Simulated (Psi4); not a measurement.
# AgCOF (SMILES [O+]#[C-]->[Ag][F]) at HSE06/def2-SVPD (core potential)

What is the vertical ionisation energy of AgCOF at HSE06/def2-SVPD (core potential)? 

The calculation is run with Psi4 1.11.

6 further runs of the same task are left out: 4 that didn't finish, 2 set aside as unsound or not needed.

### Step 1. The system as given

AgCOF has 4 atoms, charge 0, and is taken as a singlet. As SMILES, `[O+]#[C-]->[Ag][F]`. The shape comes from GFN2-xTB, which is rough for such elements, and wasn't checked as a minimum.

Bond lengths: Ag1–C2 1.910 Å, C2–O3 1.132 Å, Ag1–F4 1.889 Å. Angles: Ag1–C2–O3 178.5°, C2–Ag1–F4 179.3°.

### Step 2. Energy and forces at HSE06/def2-SVPD (core potential)

File cagfo.xyz:

```xyz
4
CAgFO
Ag    -0.011610     0.015490    -0.765310
C      0.000250     0.005610     1.144470
O      0.024530    -0.024370     2.275410
F     -0.013160     0.003270    -2.654570
```

File run_ase.py:

```python
import numpy as np
from ase.calculators.psi4 import Psi4
from ase.io import read

atoms = read('cagfo.xyz')
calc = Psi4(atoms=atoms, method='hse06', basis='def2-SVPD', memory='1600MB', num_threads=1, charge=0, multiplicity=1, label='calc')
calc.psi4.set_options({'puream': True, 'e_convergence': 1e-09, 'd_convergence': 1e-08, 'scf_type': 'pk', 'dft_radial_points': 99, 'dft_spherical_points': 590})
atoms.calc = calc

forces = atoms.get_forces()
print(f'energy: {atoms.get_potential_energy():.6f} eV')
print('forces / eV A^-1')
print(np.round(forces, 5))
```

The run is started by

```sh
$ python run_ase.py
```

calc.dat:

```text
[...]
    !!!  WARNING: ECP capability is in beta. Please check occupations closely.  !!!
[...]
  Running in c1 symmetry.
[...]
  Nuclear repulsion =  143.627490308342971
[...]
  Multiplicity = 1
[...]
  Nalpha       = 21
  Nbeta        = 21
[...]
    Number of basis functions: 100
[...]
   @RKS iter   1:  -359.56316591703740   -5.09040e-01   7.47937e-03 ADIIS/DIIS
[...]
   @RKS iter  13:  -359.78180082544230    6.08225e-12   2.82231e-09 DIIS
[...]
    Orbital Energies [Eh]
    ---------------------
    Doubly Occupied:
       1A    -24.665796     2A    -19.366225     3A    -10.417657
       4A     -3.836222     5A     -2.423069     6A     -2.408610
       7A     -2.408609     8A     -1.222866     9A     -1.052045
      10A     -0.640223    11A     -0.556237    12A     -0.538670
      13A     -0.538648    14A     -0.416788    15A     -0.416777
      16A     -0.394247    17A     -0.388426    18A     -0.388426
      19A     -0.309091    20A     -0.309089    21A     -0.299203
[...]
  @RKS Final Energy:  -359.78180082544230
   => Energetics <=
    Nuclear Repulsion Energy =            143.6274903083429706
    One-Electron Energy =                -839.5437576121204302
    Two-Electron Energy =                 365.8995423859097400
    DFT Exchange-Correlation Energy =     -29.7650759075746087
    Empirical Dispersion Energy =           0.0000000000000000
    VV10 Nonlocal Energy =                  0.0000000000000000
    Total Energy =                       -359.7818008254423034
[...]
 Multipole Moments:
 ------------------------------------------------------------------------------------
     Multipole            Electronic (a.u.)      Nuclear  (a.u.)        Total (a.u.)
 ------------------------------------------------------------------------------------
 L = 1.  Multiply by 2.5417464519 to convert [e a0] to [Debye]
 Dipole X            :         -0.2969124            0.2981431            0.0012307
 Dipole Y            :          0.4256900           -0.4127762            0.0129138
 Dipole Z            :        -15.0770298           17.1003033            2.0232736
 Magnitude           :                                                    2.0233151
[...]
  -Total Gradient:
     Atom            X                  Y                   Z
    ------   -----------------  -----------------  -----------------
       1        0.000217671680    -0.000238904099    -0.011809470132
       2       -0.000763401418     0.000839747939    -0.019639452756
       3        0.000499929486    -0.000631713783     0.006933071818
       4        0.000043864878     0.000034313241     0.024519978645
[...]
```

Standard output:

```text
energy: -9790.161467 eV
forces / eV A^-1
[[-0.01119  0.01228  0.60727]
 [ 0.03926 -0.04318  1.0099 ]
 [-0.02571  0.03248 -0.35651]
 [-0.00226 -0.00176 -1.26087]]
```

Run time: 42 s. Hardware: 1 thread of Intel Xeon Platinum 8488C (Sapphire Rapids), shared host; peak memory 0.79 GiB.

### Step 3. The doublet cation: the energy at UHSE06/def2-SVPD (core potential)

File job.inp:

```
memory 1.6 GB

molecule {
  1 2
  Ag    -0.011610     0.015490    -0.765310
  C      0.000250     0.005610     1.144470
  O      0.024530    -0.024370     2.275410
  F     -0.013160     0.003270    -2.654570
  units angstrom
  symmetry c1
  no_reorient
  no_com
}

set reference uks
set puream true
set e_convergence 1e-09
set d_convergence 1e-08
set scf_type pk
set dft_radial_points 99
set dft_spherical_points 590
set maxiter 200

e_tot, wfn = energy("hse06/def2-SVPD", return_wfn=True)
oeprop(wfn, "QUADRUPOLE", "WIBERG_LOWDIN_INDICES", "DIPOLE")
```

The run is started by

```sh
$ psi4 -n 1 job.inp job.out
```

job.out:

```text
[...]
    !!!  WARNING: ECP capability is in beta. Please check occupations closely.  !!!
[...]
  Running in c1 symmetry.
[...]
  Nuclear repulsion =  143.627490308342999
[...]
  Multiplicity = 2
[...]
  Nalpha       = 21
  Nbeta        = 20
[...]
    Number of basis functions: 100
[...]
   @UKS iter   1:  -358.97695837420150    1.00066e-01   9.67853e-03 ADIIS/DIIS
[...]
   @UKS iter  19:  -359.38377513582122   -8.18545e-11   9.26222e-09 DIIS
[...]
   @S^2 Observed:                7.544467876E-01
[...]
    Orbital Energies [Eh]
    ---------------------
    Alpha Occupied:
       1A    -24.993539     2A    -19.581628     3A    -10.631499
       4A     -4.150475     5A     -2.751219     6A     -2.716396
       7A     -2.716395     8A     -1.427748     9A     -1.375599
      10A     -0.870815    11A     -0.798466    12A     -0.751954
      13A     -0.751946    14A     -0.709035    15A     -0.709024
      16A     -0.702768    17A     -0.691601    18A     -0.691601
      19A     -0.612000    20A     -0.611993    21A     -0.611108
    Alpha Virtual:
      22A     -0.328893    23A     -0.328871    24A     -0.251086
      25A     -0.180306    26A     -0.180295    27A     -0.137346
[...]
  @UKS Final Energy:  -359.38377513582122
   => Energetics <=
    Nuclear Repulsion Energy =            143.6274903083429990
    One-Electron Energy =                -828.1165235434159513
    Two-Electron Energy =                 354.6051869777583647
    DFT Exchange-Correlation Energy =     -29.4999288785066227
    Empirical Dispersion Energy =           0.0000000000000000
    VV10 Nonlocal Energy =                  0.0000000000000000
    Total Energy =                       -359.3837751358212245
[...]
 Multipole Moments:
 ------------------------------------------------------------------------------------
     Multipole            Electronic (a.u.)      Nuclear  (a.u.)        Total (a.u.)
 ------------------------------------------------------------------------------------
 L = 1.  Multiply by 2.5417464519 to convert [e a0] to [Debye]
 Dipole X            :          0.2524458           -0.2669994           -0.0145536
 Dipole Y            :         -0.2777714            0.3069671            0.0291957
 Dipole Z            :         25.6220058          -25.2503693            0.3716365
 Magnitude           :                                                    0.3730655
 L = 2.  Multiply by 1.3450342976 to convert [e a0^2] to [Debye ang]
 Quadrupole XX       :        -22.2654577            0.0319034          -22.2335543
 Quadrupole XY       :          0.0300473           -0.0306333           -0.0005860
[...]
```

Run time: 48 s. Hardware: 1 thread of Intel Xeon Platinum 8488C (Sapphire Rapids), shared host; peak memory 0.77 GiB.

### Step 4. Results

Level: HSE06/def2-SVPD (core potential).

| quantity | value |
| --- | --- |
| singlet AgCOF: total energy | -359.78180 Eh |
| singlet AgCOF: dipole moment | 5.14 D |
| singlet AgCOF: HOMO energy | -8.14 eV |
| singlet AgCOF: LUMO energy | -3.00 eV |
| singlet AgCOF: HOMO–LUMO gap | 5.14 eV |
| singlet AgCOF: largest force on an atom | 1.261 eV/Å |
| doublet cation: total energy | -359.38378 Eh |
| doublet cation: HOMO energy (highest over α and β) | -16.31 eV |
| doublet cation: LUMO energy (lowest over α and β) | -13.62 eV |
| doublet cation: ⟨S²⟩ | 0.754 |
| vertical ionisation energy (to the doublet cation) | 10.831 eV |

What this shows: Removing an electron at fixed nuclei costs 10.83 eV (1045 kJ/mol). The largest force (singlet AgCOF) is 1.26 eV/Å: the shape isn't a stationary point for this species at this level. The negative HOMO energy of the first species, 8.14 eV, lies 2.69 eV below that difference.
